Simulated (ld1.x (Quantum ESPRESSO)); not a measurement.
# Tellurium: generating and testing a TM potential

Task: generate the file, and judge it by its errors in other configurations, its logarithmic derivatives, its ghosts and its cutoff.

The numbers are computed with ld1.x (Quantum ESPRESSO) 7.5 (PBE, scalar-relativistic, spin-unpolarised reference atom).

## Step 1: The atom and the settings

The settings as typed:

```
element                 : tellurium (Te, Z = 52)
type                    : norm-conserving Troullier–Martins (Kleinman–Bylander form)
frozen core             : [Kr]
valence charge          : 16
reference configuration : 4d10 5s2 5p4
partial waves           : 5s (bound): rc 1.75 bohr; 4d (bound): rc 1.30 bohr; 5p (bound): rc 1.70 bohr
local potential         : the p channel
core correction         : not asked for
```

## Step 2: Generating the potential

The input, Te.in:

```
 &input
   title='Te', zed=52., rel=1, dft='PBE', iswitch=3,
   config='[Kr] 4d10 5s2 5p4',
   nld=3, rlderiv=1.90, eminld=-5.0, emaxld=5.0, deld=0.02
 /
 &inputp
   pseudotype=2, tm=.true., lloc=1,
   nlcc=.false.,
   file_pseudopw='Te.UPF', file_wfcaegen='ae.wfc', file_wfcncgen='nc.wfc', file_beta='beta', file_chi='chi'
 /
3
5S  1  0   2.00   0.00  1.75  1.75  0.0
4D  3  2  10.00   0.00  1.30  1.30  0.0
5P  2  1   4.00   0.00  1.70  1.70  0.0
 &test
   configts(1)='4d10 5s2 5p4'
 /
```

Started as:

```bash
$ ld1.x < Te.in > Te.out
```

The output, Te.out (without the banner and most projector matrices):

```text
     Program LD1 v.7.5
     --------------------------- All-electron run ----------------------------

     Te
     scalar relativistic calculation

     atomic number is 52.00
     dft =PBE   lsd =0 sic =0 latt =0  beta=0.20 tr2=1.0E-14
     Exchange-correlation= PBE
                           (   1   4   3   4   0   0   0)
     mesh =1245 r(mesh) =  99.36066 a.u. xmin = -7.00 dx = 0.01250
     1 Ry =  13.60569312 eV, c = 137.03599908

     n l     nl                  e(Ry)          e(Ha)          e(eV)
     1 0     1S 1( 2.00)     -2324.7109     -1162.3555    -31629.3034
     2 0     2S 1( 2.00)      -356.4935      -178.2468     -4850.3414
     2 1     2P 1( 6.00)      -320.0125      -160.0062     -4353.9918
     3 0     3S 1( 2.00)       -70.9437       -35.4718      -965.2379
     3 1     3P 1( 6.00)       -59.0864       -29.5432      -803.9118
     4 0     4S 1( 2.00)       -12.0823        -6.0411      -164.3877
     4 1     4P 1( 6.00)        -8.4089        -4.2045      -114.4091
     3 2     3D 1(10.00)       -41.1631       -20.5816      -560.0531
     4 2     4D 1(10.00)        -3.0615        -1.5307       -41.6533
     5 0     5S 1( 2.00)        -1.1104        -0.5552       -15.1083
     5 1     5P 1( 4.00)        -0.4375        -0.2188        -5.9531

     final scf error:  2.9E-15 reached in  25 iterations

     Etot =  -13588.969734 Ry,   -6794.484867 Ha, -184887.352059 eV

     Ekin =   14238.138353 Ry,    7119.069177 Ha,  193719.741078 eV
     Encl =  -32872.472217 Ry,  -16436.236108 Ha, -447252.769178 eV
     Eh   =    5396.402958 Ry,    2698.201479 Ha,   73421.802621 eV
     Exc  =    -351.038829 Ry,    -175.519414 Ha,   -4776.126579 eV

     normalization and overlap integrals

     s(1S/1S) =  1.000000  <r> =   0.0278  <r2> =    0.0010  r(max) =   0.0178
     s(2S/2S) =  1.000000  <r> =   0.1198  <r2> =    0.0169  r(max) =   0.1014
     s(2P/2P) =  1.000000  <r> =   0.1048  <r2> =    0.0134  r(max) =   0.0810
     s(3S/3S) =  1.000000  <r> =   0.3221  <r2> =    0.1186  r(max) =   0.2934
     s(3P/3P) =  1.000000  <r> =   0.3202  <r2> =    0.1189  r(max) =   0.2861
     s(4S/4S) =  1.000000  <r> =   0.7646  <r2> =    0.6608  r(max) =   0.7038
     s(4P/4P) =  1.000000  <r> =   0.8211  <r2> =    0.7688  r(max) =   0.7399
     s(3D/3D) =  1.000000  <r> =   0.2968  <r2> =    0.1043  r(max) =   0.2372
     s(4D/4D) =  1.000000  <r> =   0.9718  <r2> =    1.1108  r(max) =   0.8076
     s(5S/5S) =  1.000000  <r> =   2.0856  <r2> =    4.9430  r(max) =   1.7972
     s(5P/5P) =  1.000000  <r> =   2.6718  <r2> =    8.2888  r(max) =   2.1679

     ------------------------ End of All-electron run ------------------------

     --------------------- Generating NC pseudopotential ---------------------

      Generating local pot.: lloc=1, matching radius rcloc =   1.7000

      Wfc   5S  rcut= 1.731  Using Troullier-Martins method

      Wfc   4D  rcut= 1.315  Using Troullier-Martins method

     ------------------- End of pseudopotential generation -------------------

     [... the all-electron block is printed once more ...]


     Computing logarithmic derivative in   1.90128
     Computing logarithmic derivative in   1.90128
     Computing the partial wave expansion
     R is outside the sphere for l=    0 j= 0.00
       no projector for channel:   1
     R is outside the sphere for l=    2 j= 0.00

     ---------------------- Testing the pseudopotential ----------------------

     Te
     scalar relativistic calculation

     atomic number is 52.00   valence charge is 16.00
     dft =PBE   lsd =0 sic =0 latt =0  beta=0.20 tr2=1.0E-14
     mesh =1245 r(mesh) =  99.36066 xmin = -7.00 dx = 0.01250

     n l     nl             e AE (Ry)        e PS (Ry)    De AE-PS (Ry)
     3 2     4D   1(10.00)       -3.06146       -3.06148        0.00003
     1 0     5S   1( 2.00)       -1.11044       -1.11044        0.00001
     2 1     5P   1( 4.00)       -0.43754       -0.43754       -0.00001

     eps = 9.3E-15  iter = 27

     Etot =  -13588.969734 Ry,   -6794.484867 Ha, -184887.352059 eV
     Etotps =  -188.683040 Ry,     -94.341520 Ha,   -2567.163536 eV

     Ekin =     128.597000 Ry,      64.298500 Ha,    1749.651317 eV
     Encl =    -332.721892 Ry,    -166.360946 Ha,   -4526.911958 eV
     Ehrt =     160.074841 Ry,      80.037421 Ha,    2177.929170 eV
     Ecxc =     -19.903609 Ry,      -9.951805 Ha,    -270.802396 eV
     Epseu=    -124.729380 Ry,     -62.364690 Ha,   -1697.029669 eV

     ---------------------- End of pseudopotential test ----------------------
```

Run time: 1.2 s. Hardware: 1 thread of Neoverse-V2, shared host. This counts the later configuration tests of the new file too.

Partial waves on a coarse radial grid (AE all-electron, PS pseudo):

```
r (bohr)    5p AE   5p PS
   0.088  -0.0983  0.0045
   0.175   0.1428  0.0172
   0.262   0.1853  0.0369
   0.350   0.0451  0.0619
   0.438  -0.1303  0.0894
   0.525  -0.2552  0.1168
   0.612  -0.3087  0.1428
   0.700  -0.2969  0.1669
   0.788  -0.2368  0.1892
   0.875  -0.1480  0.2108
   0.962  -0.0451  0.2338
   1.050   0.0626  0.2610
   1.138   0.1669  0.2940
   1.225   0.2622  0.3340
   1.312   0.3476  0.3812
   1.400   0.4229  0.4346
   1.487   0.4863  0.4888
   1.575   0.5397  0.5399
   1.662   0.5826  0.5826
   1.750   0.6169  0.6169
   1.838   0.6428  0.6428
   1.925   0.6612  0.6612
   2.012   0.6732  0.6732
   2.100   0.6795  0.6795
   2.188   0.6809  0.6809
   2.275   0.6781  0.6781
```

## Step 3: Testing the new file in other configurations

The input, Te.test.in:

```
 &input
   title='Te', zed=52., rel=1, dft='PBE', iswitch=2,
   config='[Kr] 4d10 5s2 5p4'
 /
 &test
   file_pseudo='Te.UPF', nconf=8,
   configts(1)='4d10 5s2 5p4',
   configts(2)='4d10 5s2 5p3',
   configts(3)='4d10 5s2 5p2',
   configts(4)='4d10 5s2 5p1',
   configts(5)='4d10 5s1 5p4',
   configts(6)='4d10 5s2 5p3.5',
   configts(7)='4d10 5s2 5p0',
   configts(8)='4d10 5s0 5p6'
 /
```

Started as:

```bash
$ ld1.x < Te.test.in > Te.test.out
```

Te.test.out, the pseudopotential blocks:

```text
     ---------------------- Testing the pseudopotential ----------------------

     Te
     scalar relativistic calculation

     atomic number is 52.00   valence charge is 16.00
     dft =PBE   lsd =0 sic =0 latt =0  beta=0.20 tr2=1.0E-14
     mesh =1245 r(mesh) =  99.36066 xmin = -7.00 dx = 0.01250

     n l     nl             e AE (Ry)        e PS (Ry)    De AE-PS (Ry)
     3 2     4D   1(10.00)       -3.06146       -3.06148        0.00003
     1 0     5S   1( 2.00)       -1.11044       -1.11044        0.00001
     2 1     5P   1( 4.00)       -0.43754       -0.43754       -0.00001

     eps = 5.6E-15  iter = 28

     Etot =  -13588.969734 Ry,   -6794.484867 Ha, -184887.352059 eV
     Etotps =  -188.683039 Ry,     -94.341520 Ha,   -2567.163533 eV

     Ekin =     128.597000 Ry,      64.298500 Ha,    1749.651320 eV
     Encl =    -332.721892 Ry,    -166.360946 Ha,   -4526.911956 eV
     Ehrt =     160.074841 Ry,      80.037421 Ha,    2177.929168 eV
     Ecxc =     -19.903609 Ry,      -9.951804 Ha,    -270.802396 eV
     Epseu=    -124.729380 Ry,     -62.364690 Ha,   -1697.029668 eV

     ---------------------- End of pseudopotential test ----------------------

     ---------------------- Testing the pseudopotential ----------------------

     Te
     [...]
     n l     nl             e AE (Ry)        e PS (Ry)    De AE-PS (Ry)
     3 2     4D   1(10.00)       -3.72467       -3.72115       -0.00352
     1 0     5S   1( 2.00)       -1.72300       -1.72227       -0.00073
     2 1     5P   1( 3.00)       -1.00564       -1.00522       -0.00042

     eps = 9.7E-15  iter = 16

     Etot =  -13588.254684 Ry,   -6794.127342 Ha, -184877.623306 eV
     Etotps =  -187.968009 Ry,     -93.984005 Ha,   -2557.435051 eV
     dEtot_ae =       0.715050 Ry
     dEtot_ps =       0.715030 Ry,   Delta E=       0.000020 Ry

     [...]
     ---------------------- End of pseudopotential test ----------------------

     ---------------------- Testing the pseudopotential ----------------------

     Te
     [...]
     n l     nl             e AE (Ry)        e PS (Ry)    De AE-PS (Ry)
     3 2     4D   1(10.00)       -4.48250       -4.47510       -0.00739  !
     1 0     5S   1( 2.00)       -2.40445       -2.40276       -0.00169
     2 1     5P   1( 2.00)       -1.63930       -1.63851       -0.00079

     eps = 9.9E-15  iter = 21

     Etot =  -13586.937253 Ry,   -6793.468626 Ha, -184859.698745 eV
     Etotps =  -186.650864 Ry,     -93.325432 Ha,   -2539.514382 eV
     dEtot_ae =       2.032481 Ry
     dEtot_ps =       2.032175 Ry,   Delta E=       0.000306 Ry

     [...]
     ---------------------- End of pseudopotential test ----------------------

     ---------------------- Testing the pseudopotential ----------------------

     Te
     [...]
     n l     nl             e AE (Ry)        e PS (Ry)    De AE-PS (Ry)
     3 2     4D   1(10.00)       -5.31680       -5.30733       -0.00947  !
     1 0     5S   1( 2.00)       -3.13782       -3.13537       -0.00245
     2 1     5P   1( 1.00)       -2.32305       -2.32262       -0.00043

     eps = 3.4E-15  iter = 19

     Etot =  -13584.960316 Ry,   -6792.480158 Ha, -184832.801151 eV
     Etotps =  -184.674112 Ry,     -92.337056 Ha,   -2512.619289 eV
     dEtot_ae =       4.009418 Ry
     dEtot_ps =       4.008928 Ry,   Delta E=       0.000490 Ry

     [...]
     ---------------------- End of pseudopotential test ----------------------

     ---------------------- Testing the pseudopotential ----------------------

     Te
     [...]
     n l     nl             e AE (Ry)        e PS (Ry)    De AE-PS (Ry)
     3 2     4D   1(10.00)       -3.82493       -3.81840       -0.00653  !
     1 0     5S   1( 1.00)       -1.78038       -1.77849       -0.00189
     2 1     5P   1( 4.00)       -1.05093       -1.04994       -0.00099

     eps = 3.5E-15  iter = 24

     Etot =  -13587.531278 Ry,   -6793.765639 Ha, -184867.780870 eV
     Etotps =  -187.245132 Ry,     -93.622566 Ha,   -2547.599801 eV
     dEtot_ae =       1.438456 Ry
     dEtot_ps =       1.437908 Ry,   Delta E=       0.000548 Ry

     [...]
     ---------------------- End of pseudopotential test ----------------------

     ---------------------- Testing the pseudopotential ----------------------

     Te
     [...]
     n l     nl             e AE (Ry)        e PS (Ry)    De AE-PS (Ry)
     3 2     4D   1(10.00)       -3.37963       -3.37801       -0.00161
     1 0     5S   1( 2.00)       -1.40661       -1.40629       -0.00032
     2 1     5P   1( 3.50)       -0.71205       -0.71186       -0.00019

     eps = 6.4E-15  iter = 24

     Etot =  -13588.683276 Ry,   -6794.341638 Ha, -184883.454598 eV
     Etotps =  -188.396556 Ry,     -94.198278 Ha,   -2563.265727 eV
     dEtot_ae =       0.286458 Ry
     dEtot_ps =       0.286483 Ry,   Delta E=      -0.000025 Ry

     [...]
     ---------------------- End of pseudopotential test ----------------------

     ---------------------- Testing the pseudopotential ----------------------

     Te
     [...]
     n l     nl             e AE (Ry)        e PS (Ry)    De AE-PS (Ry)
     3 2     4D   1(10.00)       -6.21646       -6.21025       -0.00622  !
     1 0     5S   1( 2.00)       -3.91293       -3.91053       -0.00240
     2 1     5P   1( 0.00)       -3.04765       -3.04949        0.00184

     eps = 9.1E-15  iter = 22

     Etot =  -13582.278844 Ry,   -6791.139422 Ha, -184796.317860 eV
     Etotps =  -181.991445 Ry,     -90.995723 Ha,   -2476.119754 eV
     dEtot_ae =       6.690890 Ry
     dEtot_ps =       6.691594 Ry,   Delta E=      -0.000704 Ry

     [...]
     ---------------------- End of pseudopotential test ----------------------

     ---------------------- Testing the pseudopotential ----------------------

     Te
     [...]
     n l     nl             e AE (Ry)        e PS (Ry)    De AE-PS (Ry)
     3 2     4D   1(10.00)       -3.25492       -3.24963       -0.00528  !
     1 0     5S   1( 0.00)       -1.21726       -1.21545       -0.00181
     2 1     5P   1( 6.00)       -0.51619       -0.51536       -0.00083

     eps = 1.6E-15  iter = 17

     Etot =  -13587.595200 Ry,   -6793.797600 Ha, -184868.650577 eV
     Etotps =  -187.309203 Ry,     -93.654601 Ha,   -2548.471532 eV
     dEtot_ae =       1.374534 Ry
     dEtot_ps =       1.373837 Ry,   Delta E=       0.000697 Ry

     [...]
     ---------------------- End of pseudopotential test ----------------------
```

The tests as a table, with energies relative to 4d10 5s2 5p4.

| valence configuration | charge | ΔE all-electron (eV) | error AE − PS (meV) |
| --- | --- | --- | --- |
| 4d10 5s2 5p3 | +1 | 9.729 | +0.3 |
| 4d10 5s2 5p2 | +2 | 27.653 | +4.2 |
| 4d10 5s2 5p1 | +3 | 54.551 | +6.7 |
| 4d10 5s1 5p4 | +1 | 19.571 | +7.5 |
| 4d10 5s2 5p3.5 | +0.5 | 3.897 | -0.3 |
| 4d10 5s2 5p0 | +4 | 91.034 | -9.6 |
| 4d10 5s0 5p6 | 0 | 18.701 | +9.5 |

## Step 4: Logarithmic derivatives

Taken from the files of the generation run. The phase is arctan(r·u′/u) with u = r·R, unwrapped, with energies in Ry. A pole is an energy at which the radial function vanishes at the test radius. The pseudo phase is shifted by a multiple of π to meet the all-electron one at the reference energy. Levels narrower than the energy grid can be missing from the poles. The last column is the largest difference on the grid between −1 and +1 Ry.

```tsv
channel	radius (bohr)	reference (Ry)	poles AE	poles PS	window around the reference with phases within 0.05 rad (Ry)	largest difference near zero (rad)
s	1.90	-1.11	3.46	3.71	the whole range	0.007
p	1.90	-0.44	none	3.59	below 0.8	0.055
d	1.90	-3.06	-2.73	-2.71	-3.3 to -0.5	0.140
```

Phases (rad) along the scan:

```
E (Ry)    d AE    d PS    s AE    s PS
 -5.00   1.282   1.293   1.248   1.256
 -4.48   1.236   1.250   1.214   1.222
 -3.96   1.132   1.154   1.168   1.175
 -3.44   0.546   0.598   1.104   1.111
 -2.92  -1.447  -1.445   1.008   1.014
 -2.40  -1.672  -1.659   0.851   0.856
 -1.88  -1.749  -1.729   0.567   0.571
 -1.36  -1.799  -1.770   0.058   0.058
 -0.84  -1.843  -1.803  -0.558  -0.558
 -0.32  -1.889  -1.834  -0.968  -0.964
  0.20  -1.944  -1.866  -1.189  -1.184
  0.72  -2.016  -1.902  -1.317  -1.311
  1.24  -2.118  -1.944  -1.399  -1.392
  1.76  -2.278  -1.997  -1.457  -1.449
  2.28  -2.550  -2.066  -1.501  -1.492
  2.80  -3.010  -2.160  -1.535  -1.525
  3.32  -3.577  -2.295  -1.564  -1.553
  3.84  -3.992  -2.496  -1.589  -1.577
  4.36  -4.232  -2.799  -1.611  -1.598
  4.88  -4.374  -3.203  -1.633  -1.617
```

## Step 5: Cutoff and ghost test in a Bessel basis

This step uses the generator's waves and projectors in a separate script. Basis: spherical Bessel functions vanishing at 20 bohr, q² up to the cutoff; potential fixed at the reference.

All-electron valence levels (Ry): 5s -1.1104, 4d -3.0615, 5p -0.4375. The lowest levels of each channel (Ry) by cutoff; the last column sums, over occupied levels, occupation times the distance from the level at 400 Ry. A positive value at high cutoff is not a bound level.

```
cutoff (Ry)     s #1     s #2     d #1     p #1    f #1  Σ f·Δε (mRy)
          8  -2.2683  -1.0151   0.0365  -0.4076  0.1128       31290.1
         21  -8.1642  -1.1026  -0.2091  -0.4176  0.1128       28619.1
         45  -8.4456  -1.1100  -2.4579  -0.4366  0.1128        6040.7
         70  -8.4798  -1.1104  -3.0126  -0.4373  0.1128         490.1
        110  -8.4901  -1.1104  -3.0611  -0.4375  0.1128           4.3
        120  -8.4924  -1.1104  -3.0612  -0.4375  0.1128           3.2
        180  -8.4952  -1.1104  -3.0614  -0.4375  0.1128           0.4
        230  -8.4954  -1.1104  -3.0615  -0.4375  0.1128           0.0
        400  -8.4955  -1.1104  -3.0615  -0.4375  0.1128           0.0
```

The sum stays within 10 mRy from 110 Ry and within 1 mRy from 180 Ry. The sum leaves out empty levels, which can need more. Ghost test: ghost state, bound below the all-electron valence or empty levels of the same l: s at -115.6 eV.

## Step 6: Outcome

| quantity | value |
| --- | --- |
| cutoffs for 10 and 1 mRy, occupied levels | 110 Ry and 180 Ry |
| bound ghosts | s at -115.59 eV |
| largest test error (AE − PS) | -9.6 meV, for 4d10 5s2 5p0 |
| largest phase difference near zero energy, channels read | 0.140 rad |

**Reading.** It has a bound ghost (s), a state that the atom doesn't have, and that rules the file out. The worst unpolarised test, 4d10 5s2 5p0, is off by 9.6 meV on 91.0 eV; by total energies transferability rates as good. Atomic tests can pass in spite of a ghost, since they solve only for the levels asked. By its cutoff, 110 Ry for the looser tolerance, it is hard. The slowest occupied level is 4d: taken alone it needs 110 Ry to come within 1 mRy, against 45 Ry for 5p. Of the channels read, d scatters worst near zero energy, by up to 0.14 rad.
